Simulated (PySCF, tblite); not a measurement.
# C₈H₁₈GaNO, a cluster of ions as drawn: infrared bands, NMR shifts and interaction energy, part 3 of 4

tblite 0.8.0 and PySCF 2.14.0. Atoms count from 0, parts from 1. The steps go on from the part before.

### Step 6. Counterpoise and decomposition: TPSS-D3(BJ)/def2-SVP

The job: settings as JSON, then the geometry in Å.

```
{"job": {"kind": "inter", "xc": "TPSS", "basis": "def2-SVP", "disp": "d3bj"}, "charge": 0, "multiplicity": 1, "parts": [{"atoms": "0-14", "charge": -1, "multiplicity": 1}, {"atoms": "15-28", "charge": 1, "multiplicity": 1}]}
C     -0.382233    -2.727079     2.051114
C     -0.450457    -1.571033     1.694198
Ga    -0.690457     0.314034     1.124703
C      1.357937     0.900790     0.118211
C      1.549465    -0.233847    -0.622093
C      0.946913    -0.401816    -1.985610
O      2.226668    -1.277391    -0.219255
H     -0.330402    -3.743862     2.361790
H     -0.624049     1.347424     2.280656
H     -1.680371     0.505957    -0.050234
H      2.004911     1.078678     0.969642
H      1.032496     1.796823    -0.398540
H      0.432480     0.500786    -2.310111
H      1.736110    -0.647754    -2.695547
H      0.242648    -1.235955    -1.967643
C      4.688414    -0.839703     1.882028
N      3.314593    -1.337851     2.051001
C      2.666262    -0.677018     3.193848
C      3.320428    -2.796467     2.254589
H      5.136096    -1.330368     1.018226
H      4.653123     0.235223     1.705868
H      5.290155    -1.044662     2.773054
H      2.644471    -1.196647     0.779588
H      3.185751    -0.919562     4.125927
H      2.685175     0.401292     3.039944
H      1.632093    -1.015703     3.251467
H      2.288459    -3.136984     2.334564
H      3.789413    -3.270203     1.392825
H      3.868026    -3.061830     3.164144
```

With the program's defaults for keys left out, this is: TPSS-D3(BJ)/def2-SVP interaction energy, counterpoise and uncorrected, gas phase.

The log of the run:

```text
part 1, own basis, geometry of the cluster
coarse grid: 58272 points
cycle   1  E = -2194.6702537330  dE =  3.464e-02  |g| = 1.250e+00  |ddm| = 4.241e+00
cycle   2  E = -2190.6621952115  dE =  4.008e+00  |g| = 3.268e+00  |ddm| = 9.323e+00
cycle   3  E = -2194.6484960125  dE = -3.986e+00  |g| = 1.120e+00  |ddm| = 9.171e+00
cycle   4  E = -2194.9544653992  dE = -3.060e-01  |g| = 3.269e-01  |ddm| = 1.137e+00
cycle   5  E = -2194.9461140971  dE =  8.351e-03  |g| = 3.911e-01  |ddm| = 6.653e-01
cycle   6  E = -2194.9822220820  dE = -3.611e-02  |g| = 1.410e-01  |ddm| = 4.109e-01
cycle   7  E = -2194.9870211353  dE = -4.799e-03  |g| = 5.032e-02  |ddm| = 1.563e-01
cycle   8  E = -2194.9875691640  dE = -5.480e-04  |g| = 1.420e-02  |ddm| = 5.517e-02
cycle   9  E = -2194.9876221083  dE = -5.294e-05  |g| = 5.228e-03  |ddm| = 2.182e-02
cycle  10  E = -2194.9876272876  dE = -5.179e-06  |g| = 1.904e-03  |ddm| = 6.617e-03
final grid: 123520 points
cycle  11  E = -2194.9877572200  dE =  2.005e-06  |g| = 3.404e-03  |ddm| = 1.084e-02
cycle  12  E = -2194.9877462076  dE =  1.101e-05  |g| = 7.518e-03  |ddm| = 1.893e-02
cycle  13  E = -2194.9877595679  dE = -1.336e-05  |g| = 1.954e-03  |ddm| = 1.392e-02
cycle  14  E = -2194.9877604540  dE = -8.861e-07  |g| = 1.424e-04  |ddm| = 2.074e-03
cycle  15  E = -2194.9877604589  dE = -4.874e-09  |g| = 4.640e-05  |ddm| = 1.756e-04
cycle  16  E = -2194.9877604594  dE = -4.989e-10  |g| = 1.945e-05  |ddm| = 5.118e-05
converged SCF energy = -2194.9877604594

part 2, own basis, geometry of the cluster
coarse grid: 45384 points
cycle   1  E = -174.6451654262  dE =  2.265e-01  |g| = 4.199e-01  |ddm| = 3.339e+00
cycle   2  E = -174.6028656248  dE =  4.230e-02  |g| = 6.363e-01  |ddm| = 8.521e-01
cycle   3  E = -174.6867335292  dE = -8.387e-02  |g| = 1.178e-01  |ddm| = 4.664e-01
cycle   4  E = -174.6900945012  dE = -3.361e-03  |g| = 4.694e-02  |ddm| = 1.423e-01
cycle   5  E = -174.6906909408  dE = -5.964e-04  |g| = 6.921e-03  |ddm| = 4.479e-02
cycle   6  E = -174.6907044574  dE = -1.352e-05  |g| = 1.137e-03  |ddm| = 8.204e-03
cycle   7  E = -174.6907048699  dE = -4.125e-07  |g| = 2.492e-04  |ddm| = 1.518e-03
final grid: 98336 points
cycle   8  E = -174.6907567767  dE = -5.279e-08  |g| = 3.047e-04  |ddm| = 1.640e-03
cycle   9  E = -174.6907567407  dE =  3.600e-08  |g| = 5.018e-04  |ddm| = 6.184e-04
cycle  10  E = -174.6907567976  dE = -5.686e-08  |g| = 9.059e-05  |ddm| = 3.907e-04
cycle  11  E = -174.6907567995  dE = -1.924e-09  |g| = 1.148e-05  |ddm| = 7.538e-05
cycle  12  E = -174.6907567996  dE = -3.496e-11  |g| = 1.804e-06  |ddm| = 1.158e-05
converged SCF energy = -174.6907567996

part 1, own basis, relaxed alone
coarse grid: 58272 points
cycle   1  E = -2194.7304931766  dE =  1.294e-02  |g| = 1.192e+00  |ddm| = 4.237e+00
cycle   2  E = -2193.4017644994  dE =  1.329e+00  |g| = 2.636e+00  |ddm| = 1.378e+01
cycle   3  E = -2194.9109413961  dE = -1.509e+00  |g| = 6.546e-01  |ddm| = 1.336e+01
cycle   4  E = -2195.0045522528  dE = -9.361e-02  |g| = 1.388e-01  |ddm| = 8.704e-01
cycle   5  E = -2195.0069859055  dE = -2.434e-03  |g| = 7.305e-02  |ddm| = 2.151e-01
cycle   6  E = -2195.0081596677  dE = -1.174e-03  |g| = 3.560e-02  |ddm| = 1.000e-01
cycle   7  E = -2195.0084553913  dE = -2.957e-04  |g| = 1.424e-02  |ddm| = 4.201e-02
cycle   8  E = -2195.0085090190  dE = -5.363e-05  |g| = 2.385e-03  |ddm| = 1.409e-02
cycle   9  E = -2195.0085104117  dE = -1.393e-06  |g| = 6.462e-04  |ddm| = 4.409e-03
final grid: 123520 points
cycle  10  E = -2195.0085465049  dE =  1.525e-08  |g| = 1.197e-03  |ddm| = 4.208e-03
cycle  11  E = -2195.0085453538  dE =  1.151e-06  |g| = 2.584e-03  |ddm| = 4.024e-03
cycle  12  E = -2195.0085467651  dE = -1.411e-06  |g| = 5.512e-04  |ddm| = 3.241e-03
cycle  13  E = -2195.0085468250  dE = -5.989e-08  |g| = 4.555e-05  |ddm| = 6.991e-04
cycle  14  E = -2195.0085468255  dE = -5.102e-10  |g| = 8.687e-06  |ddm| = 6.132e-05
converged SCF energy = -2195.0085468255

part 2, own basis, relaxed alone
coarse grid: 45384 points
cycle   1  E = -174.7168290194  dE =  2.761e-01  |g| = 3.709e-01  |ddm| = 3.367e+00
cycle   2  E = -174.6836436657  dE =  3.319e-02  |g| = 5.599e-01  |ddm| = 7.520e-01
cycle   3  E = -174.7497376552  dE = -6.609e-02  |g| = 6.465e-02  |ddm| = 3.989e-01
cycle   4  E = -174.7505263733  dE = -7.887e-04  |g| = 2.438e-02  |ddm| = 7.088e-02
cycle   5  E = -174.7506708184  dE = -1.444e-04  |g| = 5.787e-03  |ddm| = 2.704e-02
cycle   6  E = -174.7506796081  dE = -8.790e-06  |g| = 2.510e-04  |ddm| = 5.661e-03
final grid: 98336 points
cycle   7  E = -174.7507239083  dE = -6.613e-08  |g| = 1.805e-04  |ddm| = 1.614e-03
cycle   8  E = -174.7507239094  dE = -1.096e-09  |g| = 1.725e-04  |ddm| = 3.466e-04
cycle   9  E = -174.7507239166  dE = -7.130e-09  |g| = 3.798e-05  |ddm| = 1.636e-04
cycle  10  E = -174.7507239169  dE = -3.046e-10  |g| = 5.280e-06  |ddm| = 2.983e-05
converged SCF energy = -174.7507239169

cluster
final grid: 221856 points
cycle   1  E = -2369.9140984211  dE = -1.903e-01  |g| = 2.339e-01  |ddm| = 2.255e+00
cycle   2  E = -2369.8911105420  dE =  2.299e-02  |g| = 4.070e-01  |ddm| = 8.860e-01
cycle   3  E = -2369.9283374441  dE = -3.723e-02  |g| = 1.321e-01  |ddm| = 5.207e-01
cycle   4  E = -2369.9316803812  dE = -3.343e-03  |g| = 2.838e-02  |ddm| = 1.403e-01
cycle   5  E = -2369.9318484269  dE = -1.680e-04  |g| = 1.201e-02  |ddm| = 4.114e-02
cycle   6  E = -2369.9318834021  dE = -3.498e-05  |g| = 3.576e-03  |ddm| = 1.552e-02
cycle   7  E = -2369.9318862722  dE = -2.870e-06  |g| = 1.141e-03  |ddm| = 3.847e-03
cycle   8  E = -2369.9318864506  dE = -1.784e-07  |g| = 7.089e-04  |ddm| = 1.379e-03
cycle   9  E = -2369.9318865818  dE = -1.312e-07  |g| = 1.604e-04  |ddm| = 7.014e-04
cycle  10  E = -2369.9318865875  dE = -5.661e-09  |g| = 5.395e-05  |ddm| = 1.901e-04
cycle  11  E = -2369.9318865881  dE = -5.966e-10  |g| = 1.404e-05  |ddm| = 6.548e-05
converged SCF energy = -2369.9318865881

part 1 in the basis of the cluster
final grid: 221856 points
cycle   1  E = -2194.9945942065  dE = -6.859e-03  |g| = 3.314e-02  |ddm| = 6.678e-01
cycle   2  E = -2194.9931077988  dE =  1.486e-03  |g| = 8.880e-02  |ddm| = 1.617e-01
cycle   3  E = -2194.9947990320  dE = -1.691e-03  |g| = 1.253e-02  |ddm| = 1.197e-01
cycle   4  E = -2194.9948359088  dE = -3.688e-05  |g| = 3.014e-03  |ddm| = 1.495e-02
cycle   5  E = -2194.9948375623  dE = -1.653e-06  |g| = 1.988e-03  |ddm| = 5.775e-03
cycle   6  E = -2194.9948384437  dE = -8.814e-07  |g| = 7.641e-04  |ddm| = 2.148e-03
cycle   7  E = -2194.9948386205  dE = -1.768e-07  |g| = 1.570e-04  |ddm| = 1.077e-03
cycle   8  E = -2194.9948386248  dE = -4.236e-09  |g| = 3.639e-05  |ddm| = 1.562e-04
cycle   9  E = -2194.9948386249  dE = -1.596e-10  |g| = 8.206e-06  |ddm| = 3.762e-05
converged SCF energy = -2194.9948386249

part 2 in the basis of the cluster
final grid: 221856 points
cycle   1  E = -174.6914507770  dE = -7.069e-04  |g| = 1.287e-03  |ddm| = 1.973e-01
cycle   2  E = -174.6914510749  dE = -2.979e-07  |g| = 9.439e-04  |ddm| = 3.866e-03
cycle   3  E = -174.6914511880  dE = -1.131e-07  |g| = 6.836e-04  |ddm| = 1.192e-03
cycle   4  E = -174.6914512789  dE = -9.091e-08  |g| = 1.817e-04  |ddm| = 5.746e-04
cycle   5  E = -174.6914512879  dE = -9.010e-09  |g| = 4.882e-05  |ddm| = 2.101e-04
cycle   6  E = -174.6914512885  dE = -6.402e-10  |g| = 6.143e-06  |ddm| = 4.752e-05
converged SCF energy = -174.6914512885

Interaction energy (kcal/mol)
  counterpoise     -159.865
  uncorrected      -164.767
  dispersion part    -5.751
  deformation        49.942
  binding          -109.923

Decomposition of the uncorrected value (kcal/mol)
  electrostatic    -152.500
  Pauli             124.059
  orbital          -130.575
  dispersion         -5.751

Charge of each part in the cluster: -0.635 0.635
```

It took 8.7 min on 1 thread of Intel Xeon at 2.50GHz, shared host; peak memory 0.99 GiB.

Counterpoise interaction energy: -159.9 kcal/mol.

At this geometry H22 has moved to O6 of another part (1.09 Å), so this energy is mostly that of cutting a chemical bond between strained fragments, not an intermolecular interaction.

### Step 7. Counterpoise and decomposition: BLYP-D3(BJ)/STO-3G

Same as in step 6 but for these lines:

```diff
@@ -1,2 +1,2 @@
-{"job": {"kind": "inter", "xc": "TPSS", "basis": "def2-SVP", "disp": "d3bj"}, "charge": 0, "multiplicity": 1, "parts": [{"atoms": "0-14", "charge": -1, "multiplicity": 1}, {"atoms": "15-28", "charge": 1, "multiplicity": 1}]}
+{"job": {"kind": "inter", "xc": "BLYP", "basis": "STO-3G", "disp": "d3bj", "grid": 1}, "charge": 0, "multiplicity": 1, "parts": [{"atoms": "0-14", "charge": -1, "multiplicity": 1}, {"atoms": "15-28", "charge": 1, "multiplicity": 1}]}
 C     -0.382233    -2.727079     2.051114
```

Method: BLYP-D3(BJ)/STO-3G interaction energy, counterpoise and uncorrected, gas phase.

The log of the run:

```text
part 1, own basis, geometry of the cluster
final grid: 58272 points
cycle   1  E = -2168.5616603745  dE = -1.041e+00  |g| = 1.084e+00  |ddm| = 5.164e+00
cycle   2  E = -2114.8333751292  dE =  5.373e+01  |g| = 7.054e+00  |ddm| = 1.136e+01
cycle   3  E = -2164.8648170080  dE = -5.003e+01  |g| = 2.743e+00  |ddm| = 1.104e+01
cycle   4  E = -2166.0368485587  dE = -1.172e+00  |g| = 2.597e+00  |ddm| = 5.082e+00
cycle   5  E = -2166.5051376650  dE = -4.683e-01  |g| = 2.745e+00  |ddm| = 3.050e+00
cycle   6  E = -2166.2420205153  dE =  2.631e-01  |g| = 2.832e+00  |ddm| = 3.812e-01
cycle   7  E = -2168.1625330107  dE = -1.921e+00  |g| = 1.950e+00  |ddm| = 2.008e+00
cycle   8  E = -2165.6382561596  dE =  2.524e+00  |g| = 3.219e+00  |ddm| = 2.646e+00
cycle   9  E = -2166.2343504186  dE = -5.961e-01  |g| = 2.606e+00  |ddm| = 1.011e+00
cycle  10  E = -2168.5557789563  dE = -2.321e+00  |g| = 1.105e+00  |ddm| = 3.812e+00
cycle  11  E = -2167.2488478051  dE =  1.307e+00  |g| = 3.009e+00  |ddm| = 3.540e+00
...
cycle  65  E = -2169.0345384591  dE = -1.152e-03  |g| = 1.042e-01  |ddm| = 2.547e-01
cycle  66  E = -2169.0395319260  dE = -4.993e-03  |g| = 5.450e-02  |ddm| = 4.401e-01
cycle  67  E = -2169.0399289401  dE = -3.970e-04  |g| = 4.676e-02  |ddm| = 1.718e-01
cycle  68  E = -2169.0406741428  dE = -7.452e-04  |g| = 8.830e-03  |ddm| = 8.022e-02
cycle  69  E = -2169.0406995786  dE = -2.544e-05  |g| = 2.637e-03  |ddm| = 1.808e-02
cycle  70  E = -2169.0407017378  dE = -2.159e-06  |g| = 7.136e-04  |ddm| = 4.173e-03
cycle  71  E = -2169.0407019010  dE = -1.632e-07  |g| = 3.319e-04  |ddm| = 1.519e-03
cycle  72  E = -2169.0407019352  dE = -3.422e-08  |g| = 1.311e-04  |ddm| = 4.474e-04
cycle  73  E = -2169.0407019401  dE = -4.837e-09  |g| = 4.602e-05  |ddm| = 1.432e-04
cycle  74  E = -2169.0407019407  dE = -6.498e-10  |g| = 1.075e-05  |ddm| = 5.473e-05
converged SCF energy = -2169.0407019407

part 2, own basis, geometry of the cluster
final grid: 45384 points
cycle   1  E = -172.5531467477  dE =  2.566e-01  |g| = 2.195e-01  |ddm| = 4.191e+00
cycle   2  E = -172.5481915037  dE =  4.955e-03  |g| = 2.796e-01  |ddm| = 6.469e-01
cycle   3  E = -172.5681825840  dE = -1.999e-02  |g| = 6.902e-02  |ddm| = 3.703e-01
cycle   4  E = -172.5701815845  dE = -1.999e-03  |g| = 7.992e-03  |ddm| = 1.259e-01
cycle   5  E = -172.5702101866  dE = -2.860e-05  |g| = 2.450e-03  |ddm| = 1.618e-02
cycle   6  E = -172.5702120194  dE = -1.833e-06  |g| = 3.947e-04  |ddm| = 3.634e-03
cycle   7  E = -172.5702120746  dE = -5.514e-08  |g| = 2.919e-05  |ddm| = 6.241e-04
cycle   8  E = -172.5702120749  dE = -3.367e-10  |g| = 2.865e-06  |ddm| = 4.678e-05
converged SCF energy = -172.5702120749

part 1, own basis, relaxed alone
final grid: 58272 points
cycle   1  E = -2168.6021833435  dE = -1.039e+00  |g| = 1.079e+00  |ddm| = 5.173e+00
cycle   2  E = -2113.5349687535  dE =  5.507e+01  |g| = 7.398e+00  |ddm| = 1.124e+01
cycle   3  E = -2167.7405154322  dE = -5.421e+01  |g| = 1.992e+00  |ddm| = 1.094e+01
cycle   4  E = -2165.8713702849  dE =  1.869e+00  |g| = 2.935e+00  |ddm| = 4.086e+00
cycle   5  E = -2168.6151495882  dE = -2.744e+00  |g| = 1.537e+00  |ddm| = 3.410e+00
cycle   6  E = -2164.2502522564  dE =  4.365e+00  |g| = 4.523e+00  |ddm| = 3.320e+00
cycle   7  E = -2165.5755158108  dE = -1.325e+00  |g| = 3.278e+00  |ddm| = 7.630e-01
cycle   8  E = -2169.0582740712  dE = -3.483e+00  |g| = 1.427e-01  |ddm| = 3.469e+00
cycle   9  E = -2169.0517045423  dE =  6.570e-03  |g| = 2.047e-01  |ddm| = 9.239e-01
cycle  10  E = -2169.0645316525  dE = -1.283e-02  |g| = 1.037e-01  |ddm| = 7.012e-01
cycle  11  E = -2169.0679471435  dE = -3.415e-03  |g| = 3.917e-02  |ddm| = 2.184e-01
cycle  12  E = -2169.0680918354  dE = -1.447e-04  |g| = 3.021e-02  |ddm| = 7.384e-02
cycle  13  E = -2169.0683213066  dE = -2.295e-04  |g| = 1.219e-02  |ddm| = 4.575e-02
cycle  14  E = -2169.0683815897  dE = -6.028e-05  |g| = 3.123e-03  |ddm| = 2.751e-02
cycle  15  E = -2169.0683850454  dE = -3.456e-06  |g| = 1.580e-03  |ddm| = 7.941e-03
cycle  16  E = -2169.0683858108  dE = -7.654e-07  |g| = 5.586e-04  |ddm| = 1.900e-03
cycle  17  E = -2169.0683859279  dE = -1.171e-07  |g| = 7.876e-05  |ddm| = 1.601e-03
cycle  18  E = -2169.0683859316  dE = -3.638e-09  |g| = 2.003e-05  |ddm| = 3.407e-04
cycle  19  E = -2169.0683859317  dE = -1.191e-10  |g| = 9.689e-06  |ddm| = 7.726e-05
converged SCF energy = -2169.0683859317

part 2, own basis, relaxed alone
final grid: 45384 points
cycle   1  E = -172.6134199253  dE =  3.307e-01  |g| = 2.223e-01  |ddm| = 4.179e+00
cycle   2  E = -172.6050759777  dE =  8.344e-03  |g| = 2.940e-01  |ddm| = 6.424e-01
cycle   3  E = -172.6291029083  dE = -2.403e-02  |g| = 2.079e-02  |ddm| = 3.624e-01
cycle   4  E = -172.6292439024  dE = -1.410e-04  |g| = 5.177e-03  |ddm| = 3.543e-02
cycle   5  E = -172.6292520211  dE = -8.119e-06  |g| = 1.031e-03  |ddm| = 7.961e-03
cycle   6  E = -172.6292523715  dE = -3.504e-07  |g| = 1.238e-04  |ddm| = 1.616e-03
cycle   7  E = -172.6292523781  dE = -6.675e-09  |g| = 4.466e-06  |ddm| = 2.291e-04
cycle   8  E = -172.6292523781  dE = -7.731e-12  |g| = 3.755e-07  |ddm| = 8.059e-06
converged SCF energy = -172.6292523781

cluster
final grid: 103656 points
cycle   1  E = -2339.5488427835  dE =  2.116e+00  |g| = 2.375e+00  |ddm| = 4.088e+00
cycle   2  E = -2323.7112808171  dE =  1.584e+01  |g| = 4.086e+00  |ddm| = 1.076e+01
cycle   3  E = -2338.8632990534  dE = -1.515e+01  |g| = 2.185e+00  |ddm| = 1.127e+01
cycle   4  E = -2331.2096608597  dE =  7.654e+00  |g| = 3.901e+00  |ddm| = 6.518e+00
cycle   5  E = -2341.6664337874  dE = -1.046e+01  |g| = 7.390e-01  |ddm| = 4.844e+00
cycle   6  E = -2335.0733949392  dE =  6.593e+00  |g| = 5.480e+00  |ddm| = 4.866e+00
cycle   7  E = -2335.0384758849  dE =  3.492e-02  |g| = 5.515e+00  |ddm| = 6.549e-02
cycle   8  E = -2336.3514580510  dE = -1.313e+00  |g| = 4.987e+00  |ddm| = 8.668e-01
cycle   9  E = -2335.5974552167  dE =  7.540e-01  |g| = 5.453e+00  |ddm| = 6.165e-01
cycle  10  E = -2333.2792472544  dE =  2.318e+00  |g| = 6.101e+00  |ddm| = 3.262e+00
cycle  11  E = -2340.8696512206  dE = -7.590e+00  |g| = 1.913e+00  |ddm| = 4.082e+00
...
cycle  60  E = -2341.9244471849  dE =  3.166e-05  |g| = 1.272e-02  |ddm| = 1.420e-02
cycle  61  E = -2341.9244702602  dE = -2.308e-05  |g| = 9.733e-03  |ddm| = 8.752e-03
cycle  62  E = -2341.9244910831  dE = -2.082e-05  |g| = 6.783e-03  |ddm| = 2.953e-02
cycle  63  E = -2341.9245068845  dE = -1.580e-05  |g| = 8.697e-04  |ddm| = 2.217e-02
cycle  64  E = -2341.9245073330  dE = -4.485e-07  |g| = 3.588e-04  |ddm| = 1.790e-02
cycle  65  E = -2341.9245074392  dE = -1.062e-07  |g| = 2.644e-04  |ddm| = 1.197e-02
cycle  66  E = -2341.9245075694  dE = -1.303e-07  |g| = 1.631e-04  |ddm| = 6.324e-03
cycle  67  E = -2341.9245075789  dE = -9.488e-09  |g| = 7.841e-05  |ddm| = 1.786e-03
cycle  68  E = -2341.9245075833  dE = -4.374e-09  |g| = 2.753e-05  |ddm| = 8.204e-04
cycle  69  E = -2341.9245075836  dE = -2.456e-10  |g| = 7.536e-06  |ddm| = 1.396e-04
converged SCF energy = -2341.9245075836

part 1 in the basis of the cluster
final grid: 103656 points
cycle   1  E = -2169.0693215353  dE = -2.861e-02  |g| = 6.490e-02  |ddm| = 5.009e-01
cycle   2  E = -2169.0531548046  dE =  1.617e-02  |g| = 2.175e-01  |ddm| = 5.278e-01
cycle   3  E = -2169.0632042747  dE = -1.005e-02  |g| = 1.428e-01  |ddm| = 5.642e-01
cycle   4  E = -2169.0703728021  dE = -7.169e-03  |g| = 3.292e-02  |ddm| = 2.875e-01
cycle   5  E = -2169.0706778219  dE = -3.050e-04  |g| = 1.134e-02  |ddm| = 3.868e-02
cycle   6  E = -2169.0706951495  dE = -1.733e-05  |g| = 1.004e-02  |ddm| = 3.013e-02
cycle   7  E = -2169.0707107463  dE = -1.560e-05  |g| = 7.062e-03  |ddm| = 6.647e-03
cycle   8  E = -2169.0707247290  dE = -1.398e-05  |g| = 3.311e-03  |ddm| = 9.292e-03
cycle   9  E = -2169.0707274864  dE = -2.757e-06  |g| = 1.610e-03  |ddm| = 2.794e-03
cycle  10  E = -2169.0707283030  dE = -8.165e-07  |g| = 3.593e-04  |ddm| = 2.072e-03
cycle  11  E = -2169.0707283451  dE = -4.218e-08  |g| = 5.377e-05  |ddm| = 5.587e-04
cycle  12  E = -2169.0707283462  dE = -1.072e-09  |g| = 4.526e-06  |ddm| = 1.025e-04
cycle  13  E = -2169.0707283462  dE =  2.728e-12  |g| = 2.638e-06  |ddm| = 8.618e-06
converged SCF energy = -2169.0707283462

part 2 in the basis of the cluster
final grid: 103656 points
cycle   1  E = -172.5708893237  dE = -7.205e-04  |g| = 2.700e-03  |ddm| = 4.183e-02
cycle   2  E = -172.5708829608  dE =  6.363e-06  |g| = 5.146e-03  |ddm| = 1.067e-02
cycle   3  E = -172.5708920238  dE = -9.063e-06  |g| = 4.798e-04  |ddm| = 6.849e-03
cycle   4  E = -172.5708920877  dE = -6.390e-08  |g| = 1.255e-04  |ddm| = 7.512e-04
cycle   5  E = -172.5708920926  dE = -4.934e-09  |g| = 2.327e-05  |ddm| = 1.757e-04
cycle   6  E = -172.5708920929  dE = -2.639e-10  |g| = 1.755e-06  |ddm| = 4.815e-05
converged SCF energy = -172.5708920929

Interaction energy (kcal/mol)
  counterpoise     -185.588
  uncorrected      -204.875
  dispersion part    -8.074
  deformation        53.283
  binding          -132.305

Decomposition of the uncorrected value (kcal/mol)
  electrostatic    -145.541
  Pauli             111.979
  orbital          -163.238
  dispersion         -8.074

Charge of each part in the cluster: -0.604 0.604
```

It took 2.9 min on 1 thread of Intel Xeon at 2.50GHz, shared host; peak memory 0.49 GiB.

A minimal basis is unusable here, so the run is left out of the summary.

### Step 8. Comparing the runs

Energies in kcal/mol, with wall time:

```csv
run,counterpoise,BSSE,electrostatic,Pauli,orbital,dispersion,time
PBE0-D3(BJ)/def2-SVP,-165.2,4.65,-153.2,115.8,-128.1,-4.33,6.5 min
TPSS-D3(BJ)/def2-SVP,-159.9,4.90,-152.5,124.1,-130.6,-5.75,8.7 min
```

(Part 3 of 4 ends here.)
